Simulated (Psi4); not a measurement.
# GeH3O2F (SMILES [OH][GeH]([OH])[F]) at TPSS/def2-SVP

Aim: the vertical singlet–triplet gap of GeH3O2F at TPSS/def2-SVP, from 2 runs. Input form: a QCSchema input.

The calculation is run with Psi4 1.11.

**1. The structure to begin with**

GeH3O2F has 7 atoms, charge 0, and is taken as a singlet. SMILES: `[OH][GeH]([OH])[F]`. The coordinates come from a PBE0-D4/def2-TZVP relaxation. This is one conformer, not always the lowest.

Bond lengths: O1–Ge2 1.758 Å, Ge2–O3 1.748 Å, Ge2–F4 1.736 Å, O1–H5 0.961 Å, Ge2–H6 1.522 Å, O3–H7 0.961 Å. Angles: O1–Ge2–O3 108.4°, O1–Ge2–F4 104.7°, O3–Ge2–F4 110.1°, O1–Ge2–H6 116.0°, O3–Ge2–H6 108.9°, F4–Ge2–H6 108.5°, Ge2–O1–H5 112.4°, Ge2–O3–H7 112.8°.

**2. Energy and forces at TPSS/def2-SVP**

job.json reads:

```json
{
  "schema_name": "qcschema_input",
  "schema_version": 1,
  "molecule": {
    "schema_name": "qcschema_molecule",
    "schema_version": 2,
    "symbols": ["O", "Ge", "O", "F", "H", "H", "H"],
    "geometry": [-0.66688435, 2.1548547, -1.62384166, -0.20314556, -0.05064466, 0.81711758, 2.8689822, -1.23966034, 0.58127976, -2.38162183, -2.42735321, 0.213917, -2.28505683, 1.96871668, -2.42621937, -0.62625524, 0.91802895, 3.49126902, 3.40982182, -1.45263247, -1.13969383],
    "molecular_charge": 0,
    "molecular_multiplicity": 1,
    "fix_symmetry": "c1",
    "fix_com": true,
    "fix_orientation": true
  },
  "driver": "gradient",
  "model": {
    "method": "tpss",
    "basis": "def2-SVP"
  },
  "keywords": {
    "reference": "rks",
    "puream": true,
    "e_convergence": 1e-09,
    "d_convergence": 1e-08,
    "scf_type": "pk",
    "dft_radial_points": 99,
    "dft_spherical_points": 590
  }
}
```

Command:

```
$ psi4 --qcschema job.json -n 1 --memory 2200MB
```

stdout:

```text
[...]
  Running in c1 symmetry.
[...]
  Nuclear repulsion =  327.327915151877448
[...]
  Multiplicity = 1
[...]
  Nalpha       = 30
  Nbeta        = 30
[...]
    Number of basis functions: 89
[...]
   @RKS iter   1: -2327.32787118405531   -1.93431e+00   2.79742e-02 ADIIS/DIIS
[...]
   @RKS iter  12: -2328.71744578973085   -3.63798e-12   3.97401e-09 DIIS
[...]
    Orbital Energies [Eh]
    ---------------------
    Doubly Occupied:
       1A   -397.719328     2A    -49.317618     3A    -43.868926
       4A    -43.868213     5A    -43.867569     6A    -24.389063
       7A    -18.905323     8A    -18.905198     9A     -6.078510
      10A     -4.270360    11A     -4.268570    12A     -4.265776
      13A     -1.160093    14A     -1.151391    15A     -1.144077
      16A     -1.142104    17A     -1.141806    18A     -1.038928
      19A     -0.926446    20A     -0.907127    21A     -0.538557
      22A     -0.461010    23A     -0.426972    24A     -0.384520
      25A     -0.354162    26A     -0.337727    27A     -0.318840
      28A     -0.304575    29A     -0.283138    30A     -0.275436
[...]
  @RKS Final Energy: -2328.71744578973085
   => Energetics <=
    Nuclear Repulsion Energy =            327.3279151518774484
    One-Electron Energy =               -3894.7734217222687221
    Two-Electron Energy =                1346.6406025044873331
    DFT Exchange-Correlation Energy =    -107.9125417238265783
    Empirical Dispersion Energy =           0.0000000000000000
    VV10 Nonlocal Energy =                  0.0000000000000000
    Total Energy =                      -2328.7174457897308457
[...]
 Multipole Moments:
 ------------------------------------------------------------------------------------
     Multipole            Electronic (a.u.)      Nuclear  (a.u.)        Total (a.u.)
 ------------------------------------------------------------------------------------
 L = 1.  Multiply by 2.5417464519 to convert [e a0] to [Debye]
 Dipole X            :          9.6613159           -9.8199618           -0.1586460
 Dipole Y            :         15.0119805          -14.7111400            0.3008406
 Dipole Z            :        -19.9870310           19.6578762           -0.3291548
 Magnitude           :                                                    0.4733038
[...]
  -Total Gradient:
     Atom            X                  Y                   Z
    ------   -----------------  -----------------  -----------------
       1       -0.011124866707    -0.009246694031     0.002026527795
       2        0.001726174854    -0.002960427278    -0.006830408950
       3       -0.006543951645     0.001746574109    -0.013274962043
       4        0.007481270422     0.007989575806     0.001766795749
       5        0.012318468188     0.001626181415     0.005793929550
       6       -0.000498025768    -0.000569237234    -0.002241362413
       7       -0.003420502403     0.001468634216     0.012785025068
[...]
```

The result, in JSON:

```text
{
 "driver": "gradient",
 "model": {
  "method": "tpss",
  "basis": "def2-SVP"
 },
 "success": true,
 "return_result": [-0.011124866707452497, -0.009246694031142533, 0.0020265277946252373, 0.001726174854335405, -0.002960427278102397, -0.006830408950047981, -0.0065439516451061, 0.0017465741091487116, -0.013274962042685134, 0.007481270422352138, 0.007989575805500942, 0.0017667957490203681, 0.012318468188253495, 0.0016261814154992435, 0.005793929550094029, -0.0004980257683561765, -0.0005692372337662982, -0.0022413624131365217, -0.0034205024034576342, 0.001468634216023862, 0.012785025068400346],
 "properties": {
  "calcinfo_nbasis": 89,
  "calcinfo_nmo": 89,
  "calcinfo_nalpha": 30,
  "calcinfo_nbeta": 30,
  "calcinfo_natom": 7,
  "nuclear_repulsion_energy": 327.32791515187745,
  "return_energy": -2328.717445789731,
  "return_gradient": [-0.011124866707452497, -0.009246694031142533, 0.0020265277946252373, 0.001726174854335405, -0.002960427278102397, -0.006830408950047981, -0.0065439516451061, 0.0017465741091487116, -0.013274962042685134, 0.007481270422352138, 0.007989575805500942, 0.0017667957490203681, 0.012318468188253495, 0.0016261814154992435, 0.005793929550094029, -0.0004980257683561765, -0.0005692372337662982, -0.0022413624131365217, -0.0034205024034576342, 0.001468634216023862, 0.012785025068400346],
  "scf_one_electron_energy": -3894.7734217222687,
  "scf_two_electron_energy": 1346.6406025044873,
  "scf_xc_energy": -107.91254172382658,
  "scf_dipole_moment": [-0.1586459593217704, 0.300840570727404, -0.32915482788136785],
  "scf_total_energy": -2328.717445789731,
  "scf_total_gradient": [-0.011124866707452497, -0.009246694031142533, 0.0020265277946252373, 0.001726174854335405, -0.002960427278102397, -0.006830408950047981, -0.0065439516451061, 0.0017465741091487116, -0.013274962042685134, 0.007481270422352138, 0.007989575805500942, 0.0017667957490203681, 0.012318468188253495, 0.0016261814154992435, 0.005793929550094029, -0.0004980257683561765, -0.0005692372337662982, -0.0022413624131365217, -0.0034205024034576342, 0.001468634216023862, 0.012785025068400346],
  "scf_iterations": 12
 }
}
```

Wall time 28 s (1 thread of Intel Xeon 6975P-C (Granite Rapids), shared host); peak memory 1.3 GiB.

**3. The triplet, same level**

job.json reads:

```json
{
 "schema_name": "qcschema_input",
 "schema_version": 1,
 "molecule": {
  "schema_name": "qcschema_molecule",
  "schema_version": 2,
  "symbols": ["O", "Ge", "O", "F", "H", "H", "H"],
  "geometry": [-0.66688435, 2.1548547, -1.62384166, -0.20314556, -0.05064466, 0.81711758, 2.8689822, -1.23966034, 0.58127976, -2.38162183, -2.42735321, 0.213917, -2.28505683, 1.96871668, -2.42621937, -0.62625524, 0.91802895, 3.49126902, 3.40982182, -1.45263247, -1.13969383],
  "molecular_charge": 0,
  "molecular_multiplicity": 3,
  "fix_symmetry": "c1"
 },
 "driver": "gradient",
 "model": {
  "method": "tpss",
  "basis": "def2-SVP"
 },
 "keywords": {
  "reference": "uks",
  "puream": true,
  "e_convergence": 1e-09,
  "d_convergence": 1e-08,
  "scf_type": "pk",
  "dft_radial_points": 99,
  "dft_spherical_points": 590,
  "maxiter": 100,
  "scf_properties": ["MULLIKEN_CHARGES", "QUADRUPOLE", "WIBERG_LOWDIN_INDICES"]
 }
}
```

Command:

```
$ psi4 --qcschema job.json -n 1 --memory 2200MB
```

stdout, shortened:

```text
[...]
  Running in c1 symmetry.
[...]
  Nuclear repulsion =  327.327915151877448
[...]
  Multiplicity = 3
[...]
  Nalpha       = 31
  Nbeta        = 29
[...]
    Number of basis functions: 89
[...]
   @UKS iter   1: -2326.84602925517356   -1.45246e+00   2.89551e-02 DIIS/ADIIS
[...]
   @UKS iter  22: -2328.46273880678518   -3.18323e-12   9.20643e-09 DIIS
[...]
   @S^2 Observed:                2.005312854E+00
[...]
  @UKS Final Energy: -2328.46273880678518
   => Energetics <=
    Nuclear Repulsion Energy =            327.3279151518774484
    One-Electron Energy =               -3893.7703945674456918
    Two-Electron Energy =                1345.8200803958106917
    DFT Exchange-Correlation Energy =    -107.8403397870274034
    Empirical Dispersion Energy =           0.0000000000000000
    VV10 Nonlocal Energy =                  0.0000000000000000
    Total Energy =                      -2328.4627388067851825
  UHF NO Occupations:
  HONO-2 :   29  A 1.9984211
  HONO-1 :   30  A 1.0000000
[...]
 Multipole Moments:
[...]
  Mulliken Charges: (a.u.)
   Center  Symbol    Alpha    Beta     Spin     Total
       1     O     4.30688  3.79917  0.50771 -0.10605
       2    GE    15.92527 15.49442  0.43085  0.58030
       3     O     4.28188  3.93567  0.34621 -0.21755
       4     F     4.69955  4.62996  0.06960 -0.32951
       5     H     0.58316  0.37692  0.20625  0.03992
       6     H     0.70714  0.37524  0.33189 -0.08238
       7     H     0.49611  0.38862  0.10749  0.11527
   Total alpha = 31.00000, Total beta = 29.00000, Total charge =  0.00000
  Wiberg Bond Indices using Orthogonal Lowdin Orbitals:
[...]
  -Total Gradient:
     Atom            X                  Y                   Z
    ------   -----------------  -----------------  -----------------
       1       -0.030330644616    -0.066746383424     0.030728194813
       2        0.020205840741     0.016382152340    -0.010685468813
       3       -0.060595184155     0.028726341735    -0.031637775603
       4        0.023611115056     0.026674250700    -0.003318606153
       5        0.048426230843     0.003976172153     0.032375097103
       6        0.008087495995    -0.011700367092    -0.047500595595
       7       -0.009461994008     0.002742397696     0.030061356311
[...]
```

The result, in JSON:

```text
{
 "driver": "gradient",
 "model": {
  "method": "tpss",
  "basis": "def2-SVP"
 },
 "success": true,
 "return_result": [-0.030330644616243685, -0.06674638342422579, 0.030728194813316023, 0.020205840740999795, 0.016382152339731754, -0.010685468812974427, -0.06059518415530829, 0.02872634173495065, -0.03163777560338049, 0.023611115056392268, 0.02667425070034815, -0.003318606153233268, 0.048426230842971985, 0.003976172153469293, 0.0323750971027838, 0.0080874959953935, -0.011700367092244403, -0.04750059559506581, -0.009461994007506414, 0.0027423976957843405, 0.03006135631147866],
 "properties": {
  "calcinfo_nbasis": 89,
  "calcinfo_nmo": 89,
  "calcinfo_nalpha": 31,
  "calcinfo_nbeta": 29,
  "calcinfo_natom": 7,
  "nuclear_repulsion_energy": 327.32791515187745,
  "return_energy": -2328.462738806785,
  "return_gradient": [-0.030330644616243685, -0.06674638342422579, 0.030728194813316023, 0.020205840740999795, 0.016382152339731754, -0.010685468812974427, -0.06059518415530829, 0.02872634173495065, -0.03163777560338049, 0.023611115056392268, 0.02667425070034815, -0.003318606153233268, 0.048426230842971985, 0.003976172153469293, 0.0323750971027838, 0.0080874959953935, -0.011700367092244403, -0.04750059559506581, -0.009461994007506414, 0.0027423976957843405, 0.03006135631147866],
  "scf_one_electron_energy": -3893.7703945674457,
  "scf_two_electron_energy": 1345.8200803958107,
  "scf_xc_energy": -107.8403397870274,
  "scf_dipole_moment": [0.12298554799417372, 0.27954195501274015, -0.27251887926473906],
  "scf_total_energy": -2328.462738806785,
  "scf_total_gradient": [-0.030330644616243685, -0.06674638342422579, 0.030728194813316023, 0.020205840740999795, 0.016382152339731754, -0.010685468812974427, -0.06059518415530829, 0.02872634173495065, -0.03163777560338049, 0.023611115056392268, 0.02667425070034815, -0.003318606153233268, 0.048426230842971985, 0.003976172153469293, 0.0323750971027838, 0.0080874959953935, -0.011700367092244403, -0.04750059559506581, -0.009461994007506414, 0.0027423976957843405, 0.03006135631147866],
  "scf_iterations": 22
 }
}
```

It took 64 s on 1 thread of Intel Xeon 6975P-C (Granite Rapids), shared host; peak memory 1.3 GiB.

**4. Results**

At TPSS/def2-SVP:

| quantity | value |
| --- | --- |
| singlet: total energy | -2328.71745 Eh |
| singlet: dipole moment | 1.20 D |
| singlet: HOMO energy | -7.49 eV |
| singlet: LUMO energy | -0.36 eV |
| singlet: HOMO–LUMO gap | 7.13 eV |
| singlet: largest force on an atom | 0.766 eV/Å |
| triplet: total energy | -2328.46274 Eh |
| triplet: dipole moment | 1.04 D |
| triplet: HOMO energy (highest over α and β) | -1.28 eV |
| triplet: ⟨S²⟩ | 2.005 |
| triplet: largest force on an atom | 4.088 eV/Å |
| vertical energy of the triplet above the singlet | 6.931 eV |

What this shows: At this shape the triplet lies 6.93 eV (669 kJ/mol) above the singlet. The largest force (singlet) is 0.77 eV/Å: the shape isn't a stationary point for this species at this level. Mulliken charges (triplet) run from -0.33 on F4 to +0.58 on Ge2; they depend strongly on the basis.
